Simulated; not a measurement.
# H on a two-dimensional sheet of WS₂ of the 1H type: a line through a two-coordinate scan

Aim: follow the energy of H on a two-dimensional sheet of WS₂ of the 1H type (3 atoms of substrate and one adsorbate in a 1 × 1 cell) along one coordinate, position of H4 along the long diagonal of the hexagonal surface cell, from above S2, with the other held at height of H4 above the plane of S2 = 1.06 Å.

Program: an electronic-structure code. Level of theory: DFT PBE+D3(BJ), scalar-relativistic, plane waves, PAW. These are calculated values, not measurements.

25 further runs of the same task are left out: 25 set aside as unsound or not needed.

## Step 1: The system as given

Symmetry: P3m1, No. 156, trigonal system. Conventional cell: a = 3.160 Å, b = 3.160 Å, c = 20.152 Å, α = 90.00°, β = 90.00°, γ = 120.00°. Around W (site symmetry 3m) lie 6 S at 2.41 Å. Around S (site symmetry 3m) lie 1 H at 1.06 Å. Around S (site symmetry 3m) lie 3 W at 2.41 Å. H (site symmetry 3m) is surrounded by 1 S at 1.06 Å.

Coordinates:

```
CELL_PARAMETERS angstrom
3.15960 0.00000 0.00000
-1.57980 2.73629 0.00000
0.00000 0.00000 20.15188
ATOMIC_POSITIONS crystal
W 0.00000 0.00000 0.27670
S 0.33333 0.66667 0.35490
S 0.33333 0.66667 0.19849
H 0.33333 0.66667 0.40750
```

This is the geometry of the first run shown, built on a cell relaxed beforehand with the same method.

## Step 2: Plan of the line

Atoms count from 1 in the order of the input.

H is moved along a line over the surface and along the normal, above a rigid substrate.

First coordinate, position of H4 along the long diagonal of the hexagonal surface cell, from above S2: 9 values from 0.00 to 4.86 Å, periodic. Second coordinate, height of H4 above the plane of S2: 8 values from −0.30 to 3.11 Å.

Nothing else is relaxed. Points are written as (first, second).

## Step 3: The run at (0.00 Å, 1.06 Å)

The cell repeats along c, and a dipole correction in the vacuum removes the field between the copies.

The input, input.yaml:

```yaml
crystal:
  lattice:
    - [3.1595986028, 0.0, 0.0]
    - [-1.5797993014, 2.7362926558, 0.0]
    - [0.0, 0.0, 20.151882981]
  atoms:
    - { symbol: W, position: [0.0, 0.0, 0.2766958053] }
    - { symbol: S, position: [0.3333333333, 0.6666666667, 0.3548989932] }
    - { symbol: S, position: [0.3333333333, 0.6666666667, 0.1984926175] }
    - { symbol: H, position: [0.3333333333, 0.6666666667, 0.4074995368], spin: 1.0 }
basis:
  ecutwfc: 420
kpoints:
  mp_grid: { grid: [9, 9, 1] }
hamiltonian:
  xc: pbe
  pseudopotentials: { kind: paw, paw: { folder: soft_1 } }
  dispersion: d3bj
scf:
  occupations: { method: gaussian, width: 0.05 }
output:
  forces: true
  eigenvalues: true
  populations: true
  write_density: true
  write_potential: true
  elf: true
  volumetric_format: npy
magnetization:
  spin_polarized: true
efield:
  axis: 3
  dipole_correction: true
  ramp_width: 0.04
```

The run is started by

```console
$ dft run input.yaml --threads 1 --pin off --max-ram 3072MiB --backend cpu --events-out ev --progress --plain --runs-dir out
```

The program printed (excerpt; [...] marks lines left out):

```text
Warning: RAYON_NUM_THREADS=1 ignored (pool sized by the plan → 1); use --threads N
[...]
Pseudopotentials: kind: paw
Pseudopotential: W, paw, valence charge 14, recommended cutoff 420 eV (normal), <dir>
Pseudopotential: S, paw, valence charge 6, recommended cutoff 420 eV (normal), <dir>
Pseudopotential: H, paw, valence charge 1, recommended cutoff 420 eV (normal), <dir>
Functional definition: PBE
[...]
Crystal: 4 atoms, lattice volume = 174.225 Å³
Basis set: ecut = 420 eV, 3367 PW (Γ), exchange–correlation on 48×48×270 points (8 copies of the dense FFT grid, shifted against one another)
Bands: 18, of which v1, the nominal top of the filled ones, is band 14 counted from 1 (13 counted from 0)
Symmetry: 6 space group operations
k-points: 12 of 81 (time reversal used)
[...]
Starting moments: Σ|m| = 1 μB on 1 of 4 sites
[...]
SCF iter   1: F=—  HF=-12205.358116 eV  |F-HF|=—  |Δ(HF+E_count)|=         —  Δρ=2.93e-2 (↑1.82e-2 ↓2.93e-2)  dr2=2.81e0  dr2_m=2.92e-1  M=0.258 μB ∫|m|=0.309 μB  β_m=0.30  ethr=3.10e-3  p=-0.000 e·Å  D=-6.70e-7 V/Å  ΔV_dip=0.00 eV  dr2_dipole=2.49e-1  V_vac-E_F(+/−)=4.94/4.94 eV  [...]
spin-set hold released at iteration 8 (site moments contracting): the magnetisation degrees of freedom join the quasi-Newton model from the next iteration; the mixer history was flushed
[...]
density mixer auto → broyden: no gap read (density of states about μ 1.09 of a free-electron gas's, 12 screened modes)
[...]
SCF iter  19: F=-12205.193291 eV  HF=-12205.193291 eV  |F-HF|=1.38e-9  |Δ(HF+E_count)|=   1.18e-8  Δρ=1.26e-7 (↑1.26e-7 ↓1.24e-7)  dr2=3.13e-11  dr2_m=7.83e-12  M=0.000 μB ∫|m|=0.000 μB  ethr=1.00e-12  p=0.098 e·Å  D=1.02e-1 V/Å  ΔV_dip=-2.05 eV  dr2_dipole=4.09e-13  [...]
WARN: the starting moments were not kept: the SCF closed with an absolute magnetisation of 4.9e-5 μB, where they sum to 1 μB in size (1 site). That is at most 0.1 of that sum. Measured as dr2_m measures the in/out step, that magnetisation stands 2.9e-10 eV from none, at or under the [...]
WARN: The input density's exchange-correlation potential varies sharply where the density is thin. Do not read a vacuum level from v_tot or v_xc, or from such a field of the output density. On a cell that repeats whose density bears no net charge and no dipole along the vacuum's axis use [...]
this state was not tested for a lower state beside it, because the mixer in use, unlike msr1, does not test its closes by its own steps (another_mixer; see scf.mixing.algorithm and scf.lower_state_search)
SCF converged after 19 iterations
Magnetization: 0.0000 μB (13.5000 up, 13.5000 down)
Absolute magnetization: 0.0000 μB (∫|ρ↑−ρ↓|, with the PAW one-centre terms)
Spin contamination: 0.0000 ħ² per cell (⟨S²⟩ above its minimum at these occupations)
Per-site moments (μB) at R_I (Å): [(1.979767640919577e-5, 0.9943970548442399), (1.026823019459494e-6, 0.43724999973772766), (-2.3523976676239595e-8, 0.9943970548442399), (1.819973751119044e-7, 0.43724999973772766)]
Free energy (F): -12205.193291 eV
[...]
E sigma→0 (E₀):  -12205.191091 eV
Entropy (-TS):   -0.004401 eV (-1.100 meV/atom)
Fermi energy:    1.888416 eV
Dipole field:    D = 0.101574 V/Å  (p = 0.097798 e·Å, saw-weighted, corrected)
Work function:   Φ+ = 2.3050 eV   Φ− = 4.3519 eV
Levels:          The Fermi level and band energies are counted from a zero that moves with the ramp; work functions are not
[...]
--- Forces (eV/Å), atoms counted from 1 ---
  atom   1  W     -0.00000000     0.00000000    -0.73490864
  atom   2  S     -0.00000000    -0.00000000   -15.79541312
  atom   3  S     -0.00000000     0.00000000    -0.36016331
  atom   4  H      0.00000000    -0.00000000    16.89049666
[...]
--- Band table (eV; the first three rows and the last of 24) ---
  k-point 0 ↑: bands = ["-73.6448", "-37.9984", "-37.7477", "-37.7477", "-16.6632", "-13.7439", "-9.1946", "-4.3937", "-2.9735", "-2.9735", "-1.6647", "-1.6647", "-0.6212", "2.2966", "2.2966", "2.7900", "3.1697", "3.1697"]
[...]
--- Löwdin populations: 4 sites ---
  site symbol       q [e]    m [muB]
     0      W     13.7048     0.0000
     1      S      5.9438     0.0000
     2      S      6.0616    -0.0000
     3      H      0.8974     0.0000
  spilling = 0.014534 (of n_electrons = 27.000000)
```

It took 13 s on 1 thread of Intel Xeon 6975P-C (Granite Rapids), shared host; peak memory 0.45 GiB.

Read from this run: work function 2.31 eV (top face), 4.35 eV (bottom face); dipole along +c 0.098 e·Å per cell.

By site:

```csv
atom,Löwdin electrons
W1,13.70
S2,5.94
S3,6.06
H4,0.90
```

The Löwdin counts miss 0.39 of the 27 electrons, which the atomic orbitals do not span, so they are no charges.

Density in a lattice plane of the grid's cell (edges 3.16 and 20.15 Å, at 0.667 of the third edge), which holds S and H.

Ten even steps from ' ' (0.00 e/Å³) to '@' (2.57 e/Å³):
```
            
            
            
            
            
            
            
            
            
            
            
  ::@@::    
..==..==..  
..........::
....::......
..==..==..  
  ..::..    
            
            
            
```
Columns run along the first of these edges and rows up along the second, over one cell in 6 and 20 even steps from the bottom left corner. Atoms in the plane (fractional): S at (0.33, 0.35), S at (0.33, 0.20), H at (0.33, 0.41).

ELF in the same plane.

Ten even steps from ' ' (0.00) to '@' (0.98):
```
            
            
            
            
            
            
            
            
            
            
  ::++::    
--%%@@%%--  
##**  ####::
::------::::
::++++++::..
##++  **##..
++@@@@@@==  
  --==--    
            
            
```
Columns run along the first of these edges and rows up along the second, over one cell in 6 and 20 even steps from the bottom left corner. Atoms in the plane (fractional): S at (0.33, 0.35), S at (0.33, 0.20), H at (0.33, 0.41).

Both are smooth fields of the valence electrons: close to the nuclei they are not physical.

The highest ELF values outside the cores: 1.00 at H; 0.95 beside S, off the lines to its neighbours, 1.0 Å from S; 0.88 on the S–W line, 0.8 Å from S.

## Step 4: Point (0.61 Å, 1.06 Å)

Changes to input.yaml since step 3:

```diff
@@ -9,3 +9,3 @@
     - { symbol: S, position: [0.3333333333, 0.6666666667, 0.1984926175] }
-    - { symbol: H, position: [0.3333333333, 0.6666666667, 0.4074995368], spin: 1.0 }
+    - { symbol: H, position: [0.4444444444, 0.5555555556, 0.4074995368], spin: 1.0 }
 basis:
@@ -24,6 +24,2 @@
   populations: true
-  write_density: true
-  write_potential: true
-  elf: true
-  volumetric_format: npy
 magnetization:
```

The run is started by

```console
$ dft run input.yaml --threads 1 --pin off --max-ram 3072MiB --backend cpu --events-out ev --progress --plain --runs-dir out
```

The program printed (excerpt; [...] marks lines left out):

```text
[...]
WARN: the starting moments were not kept: the SCF closed with an absolute magnetisation of 1.1e-5 μB, where they sum to 1 μB in size (1 site). That is at most 0.1 of that sum. Measured as dr2_m measures the in/out step, that magnetisation stands 1.5e-11 eV from none, at or under the [...]
SCF converged after 18 iterations
Magnetization: -0.0000 μB (13.5000 up, 13.5000 down)
Absolute magnetization: 0.0000 μB (∫|ρ↑−ρ↓|, with the PAW one-centre terms)
Spin contamination: 0.0000 ħ² per cell (⟨S²⟩ above its minimum at these occupations)
Per-site moments (μB) at R_I (Å): [(-3.5605427394945814e-6, 0.994397054786602), (-2.7728035617873504e-7, 0.5040849722923295), (-2.776742885150408e-7, 0.994397054786602), (-6.301764549982399e-7, 0.5040849722923295)]
Free energy (F): -12207.015752 eV
[...]
E sigma→0 (E₀):  -12207.014273 eV
Entropy (-TS):   -0.002958 eV (-0.740 meV/atom)
Fermi energy:    1.517836 eV
Dipole field:    D = 0.080902 V/Å  (p = 0.077894 e·Å, saw-weighted, corrected)
Work function:   Φ+ = 2.8439 eV   Φ− = 4.4743 eV
Levels:          The Fermi level and band energies are counted from a zero that moves with the ramp; work functions are not
[...]
--- Forces (eV/Å), atoms counted from 1 ---
  atom   1  W     -0.73754129     0.42581966    -1.39700373
  atom   2  S     -1.88567501     1.08869497    -3.47753063
  atom   3  S     -0.13278996     0.07666632    -0.10149055
  atom   4  H      2.75601546    -1.59118627     4.97603639
[...]
--- Band table (eV; the first three rows and the last of 50) ---
  k-point 0 ↑: bands = ["-73.7079", "-38.0356", "-37.8536", "-37.7775", "-16.0047", "-13.7258", "-8.4363", "-4.3111", "-2.9353", "-2.9151", "-1.7203", "-1.6950", "-0.6133", "1.8500", "2.4705", "3.0804", "3.0946", "3.1961"]
[...]
--- Löwdin populations: 4 sites ---
  site symbol       q [e]    m [muB]
     0      W     13.6781    -0.0000
     1      S      5.9509    -0.0000
     2      S      6.0705    -0.0000
     3      H      0.9478    -0.0000
  spilling = 0.013066 (of n_electrons = 27.000000)
```

Run time: 18 s. Hardware: 1 thread of Intel Xeon 6975P-C (Granite Rapids), shared host; peak memory 0.49 GiB.

This gives work function 2.84 eV (top face), 4.47 eV (bottom face); dipole along +c 0.078 e·Å per cell.

## Step 5: The run at (1.82 Å, 1.06 Å)

Changes to input.yaml since step 4:

```diff
@@ -9,3 +9,3 @@
     - { symbol: S, position: [0.3333333333, 0.6666666667, 0.1984926175] }
-    - { symbol: H, position: [0.4444444444, 0.5555555556, 0.4074995368], spin: 1.0 }
+    - { symbol: H, position: [0.6666666667, 0.3333333333, 0.4074995368], spin: 1.0 }
 basis:
```

The run is started by

```console
$ dft run input.yaml --threads 1 --pin off --max-ram 3072MiB --backend cpu --events-out ev --progress --plain --runs-dir out
```

The program printed (excerpt; [...] marks lines left out):

```text
[...]
this state was not tested for a lower state beside it, because the mixer in use, unlike msr1, does not test its closes by its own steps (another_mixer; see scf.mixing.algorithm and scf.lower_state_search)
SCF converged after 17 iterations
Magnetization: 0.8272 μB (13.9136 up, 13.0864 down)
Absolute magnetization: 0.8336 μB (∫|ρ↑−ρ↓|, with the PAW one-centre terms)
Spin contamination: 0.0095 ħ² per cell (⟨S²⟩ above its minimum at these occupations)
Per-site moments (μB) at R_I (Å): [(0.1606377974157277, 0.9943970548442399), (0.05138688340861687, 0.870295602406513), (0.03217675641275602, 0.9943970548442399), (0.35926962944024493, 0.870295602406513)]
Free energy (F): -12207.267330 eV
[...]
E sigma→0 (E₀):  -12207.265914 eV
Entropy (-TS):   -0.002833 eV (-0.708 meV/atom)
Fermi energy:    0.292696 eV
Dipole field:    D = -0.001306 V/Å  (p = -0.001258 e·Å, saw-weighted, corrected)
Work function:   Φ+ = 5.0007 eV   Φ− = 4.9743 eV
Levels:          The Fermi level and band energies are counted from a zero that moves with the ramp; work functions are not
[...]
--- Forces (eV/Å), atoms counted from 1 ---
  atom   1  W     -0.00000000     0.00000000    -0.79295763
  atom   2  S      0.00000000    -0.00000000     0.87040347
  atom   3  S     -0.00000000     0.00000000    -0.10204023
  atom   4  H      0.00000000    -0.00000000     0.02455621
[...]
--- Band table (eV; the first three rows and the last of 24) ---
  k-point 0 ↑: bands = ["-74.3888", "-38.6941", "-38.5058", "-38.5058", "-15.6724", "-14.0152", "-7.5779", "-3.9010", "-3.4255", "-3.4255", "-2.1916", "-2.1916", "-1.1157", "1.9870", "2.1613", "2.1613", "2.4883", "2.4883"]
[...]
--- Löwdin populations: 4 sites ---
  site symbol       q [e]    m [muB]
     0      W     13.6138     0.2375
     1      S      5.9802     0.0286
     2      S      6.0872     0.0598
     3      H      1.0470     0.4696
  spilling = 0.010067 (of n_electrons = 27.000000)
```

It took 8 s on 1 thread of Intel Xeon 6975P-C (Granite Rapids), shared host; peak memory 0.41 GiB.

From the log: work function 5.00 eV (top face), 4.97 eV (bottom face).

## Step 6: The run at (2.43 Å, 1.06 Å)

Changes to input.yaml since step 5:

```diff
@@ -9,3 +9,3 @@
     - { symbol: S, position: [0.3333333333, 0.6666666667, 0.1984926175] }
-    - { symbol: H, position: [0.6666666667, 0.3333333333, 0.4074995368], spin: 1.0 }
+    - { symbol: H, position: [0.7777777778, 0.2222222222, 0.4074995368], spin: 1.0 }
 basis:
```

The run is started by

```console
$ dft run input.yaml --threads 1 --pin off --max-ram 3072MiB --backend cpu --events-out ev --progress --plain --runs-dir out
```

The program printed (excerpt; [...] marks lines left out):

```text
[...]
this state was not tested for a lower state beside it, because the mixer in use, unlike msr1, does not test its closes by its own steps (another_mixer; see scf.mixing.algorithm and scf.lower_state_search)
SCF converged after 21 iterations
Magnetization: 0.4981 μB (13.7490 up, 13.2510 down)
Absolute magnetization: 0.5080 μB (∫|ρ↑−ρ↓|, with the PAW one-centre terms)
Spin contamination: 0.0052 ħ² per cell (⟨S²⟩ above its minimum at these occupations)
Per-site moments (μB) at R_I (Å): [(0.10957321354715426, 0.994397054786602), (0.022684783214841183, 0.7947240033316934), (0.021729500616971646, 0.994397054786602), (0.1792106181357975, 0.7947240033316934)]
Free energy (F): -12207.288502 eV
[...]
E sigma→0 (E₀):  -12207.287573 eV
Entropy (-TS):   -0.001858 eV (-0.465 meV/atom)
Fermi energy:    0.377151 eV
Dipole field:    D = 0.004318 V/Å  (p = 0.004158 e·Å, saw-weighted, corrected)
Work function:   Φ+ = 4.8654 eV   Φ− = 4.9524 eV
Levels:          The Fermi level and band energies are counted from a zero that moves with the ramp; work functions are not
[...]
--- Forces (eV/Å), atoms counted from 1 ---
  atom   1  W      0.37448662    -0.21620995    -1.20135442
  atom   2  S     -0.36114860     0.20850924     1.16690117
  atom   3  S      0.08527849    -0.04923556    -0.05856202
  atom   4  H     -0.09861203     0.05693368     0.09301150
[...]
--- Band table (eV; the first three rows and the last of 50) ---
  k-point 0 ↑: bands = ["-74.3002", "-38.6021", "-38.4262", "-38.4140", "-15.7229", "-14.0112", "-7.6233", "-3.9002", "-3.4383", "-3.3632", "-2.1987", "-2.1428", "-1.0236", "1.9029", "2.0221", "2.4464", "2.5413", "2.6663"]
[...]
--- Löwdin populations: 4 sites ---
  site symbol       q [e]    m [muB]
     0      W     13.6310     0.1593
     1      S      5.9629     0.0145
     2      S      6.0828     0.0409
     3      H      1.0444     0.2600
  spilling = 0.010329 (of n_electrons = 27.000000)
```

It took 18 s on 1 thread of Intel Xeon 6975P-C (Granite Rapids), shared host; peak memory 0.5 GiB.

Read from this run: work function 4.87 eV (top face), 4.95 eV (bottom face).

## Step 7: Grid point (3.04 Å, 1.06 Å)

Changes to input.yaml since step 6:

```diff
@@ -9,3 +9,3 @@
     - { symbol: S, position: [0.3333333333, 0.6666666667, 0.1984926175] }
-    - { symbol: H, position: [0.7777777778, 0.2222222222, 0.4074995368], spin: 1.0 }
+    - { symbol: H, position: [0.8888888889, 0.1111111111, 0.4074995368], spin: 1.0 }
 basis:
```

The run is started by

```console
$ dft run input.yaml --threads 1 --pin off --max-ram 3072MiB --backend cpu --events-out ev --progress --plain --runs-dir out
```

The program printed (excerpt; [...] marks lines left out):

```text
Warning: RAYON_NUM_THREADS=1 ignored (pool sized by the plan → 1); use --threads N
[...]
[... 5 set-up lines as earlier in the session ...]
[...]
Crystal: 4 atoms, lattice volume = 174.225 Å³
Basis set: ecut = 420 eV, 3367 PW (Γ), exchange–correlation on 48×48×270 points (8 copies of the dense FFT grid, shifted against one another)
Bands: 18, of which v1, the nominal top of the filled ones, is band 14 counted from 1 (13 counted from 0)
Symmetry: 2 space group operations
k-points: 25 of 81 (time reversal used)
[...]
Starting moments: Σ|m| = 1 μB on 1 of 4 sites
[...]
Fermi energy:    0.500141 eV
Dipole field:    D = 0.000085 V/Å  (p = 0.000082 e·Å, saw-weighted, corrected)
Work function:   Φ+ = 4.8016 eV   Φ− = 4.8033 eV
Levels:          The Fermi level and band energies are counted from a zero that moves with the ramp; work functions are not
[...]
--- Forces (eV/Å), atoms counted from 1 ---
  atom   1  W      0.31948939    -0.18445729    -1.31008166
  atom   2  S     -0.02680754     0.01547734     0.86328169
  atom   3  S      0.03533056    -0.02039811    -0.01876828
  atom   4  H     -0.32801116     0.18937733     0.46557480
[...]
--- Band table (eV; the first three rows and the last of 50) ---
  k-point 0 ↑: bands = ["-74.3910", "-38.7129", "-38.5104", "-38.5083", "-15.7651", "-14.0404", "-7.7285", "-3.9770", "-3.4941", "-3.4275", "-2.2699", "-2.2098", "-1.0555", "1.8634", "2.0101", "2.1730", "2.4817", "2.5955"]
[...]
--- Löwdin populations: 4 sites ---
  site symbol       q [e]    m [muB]
     0      W     13.6172     0.2669
     1      S      5.9906     0.0381
     2      S      6.0809     0.0270
     3      H      1.0317     0.4583
  spilling = 0.010355 (of n_electrons = 27.000000)
```

Run time: 14 s. Hardware: 1 thread of Intel Xeon 6975P-C (Granite Rapids), shared host; peak memory 0.5 GiB.

This gives work function 4.80 eV.

## Step 8: Grid point (3.65 Å, 1.06 Å)

Changes to input.yaml since step 7:

```diff
@@ -9,3 +9,3 @@
     - { symbol: S, position: [0.3333333333, 0.6666666667, 0.1984926175] }
-    - { symbol: H, position: [0.8888888889, 0.1111111111, 0.4074995368], spin: 1.0 }
+    - { symbol: H, position: [1.0, 0.0, 0.4074995368], spin: 1.0 }
 basis:
```

The run is started by

```console
$ dft run input.yaml --threads 1 --pin off --max-ram 3072MiB --backend cpu --events-out ev --progress --plain --runs-dir out
```

The program printed (excerpt; [...] marks lines left out):

```text
Warning: RAYON_NUM_THREADS=1 ignored (pool sized by the plan → 1); use --threads N
[...]
[... 5 set-up lines as earlier in the session ...]
[...]
Crystal: 4 atoms, lattice volume = 174.225 Å³
Basis set: ecut = 420 eV, 3367 PW (Γ), exchange–correlation on 48×48×270 points (8 copies of the dense FFT grid, shifted against one another)
Bands: 18, of which v1, the nominal top of the filled ones, is band 14 counted from 1 (13 counted from 0)
[... 1 set-up line as earlier in the session ...]
k-points: 12 of 81 (time reversal used)
[...]
Starting moments: Σ|m| = 1 μB on 1 of 4 sites
[...]
Fermi energy:    0.773964 eV
Dipole field:    D = -0.012417 V/Å  (p = -0.011956 e·Å, saw-weighted, corrected)
Work function:   Φ+ = 4.6678 eV   Φ− = 4.4175 eV
Levels:          The Fermi level and band energies are counted from a zero that moves with the ramp; work functions are not
[...]
--- Forces (eV/Å), atoms counted from 1 ---
  atom   1  W     -0.00000000     0.00000000    -1.27244261
  atom   2  S      0.00000000     0.00000000     0.54712083
  atom   3  S      0.00000000    -0.00000000     0.05969426
  atom   4  H      0.00000000     0.00000000     0.66561212
[...]
--- Band table (eV; the first three rows and the last of 24) ---
  k-point 0 ↑: bands = ["-74.5102", "-38.8305", "-38.6197", "-38.6197", "-15.7460", "-14.0713", "-7.7173", "-3.9691", "-3.5063", "-3.5063", "-2.2904", "-2.2904", "-1.1088", "1.6119", "2.1234", "2.1234", "2.3926", "2.3926"]
[...]
--- Löwdin populations: 4 sites ---
  site symbol       q [e]    m [muB]
     0      W     13.6002     0.2645
     1      S      6.0194     0.0474
     2      S      6.0809     0.0137
     3      H      1.0269     0.6149
  spilling = 0.010098 (of n_electrons = 27.000000)
```

Run time: 9.3 s. Hardware: 1 thread of Intel Xeon 6975P-C (Granite Rapids), shared host; peak memory 0.44 GiB.

From the log: work function 4.67 eV (top face), 4.42 eV (bottom face); dipole along +c -0.012 e·Å per cell.

(Continued in part 2 of 2.)
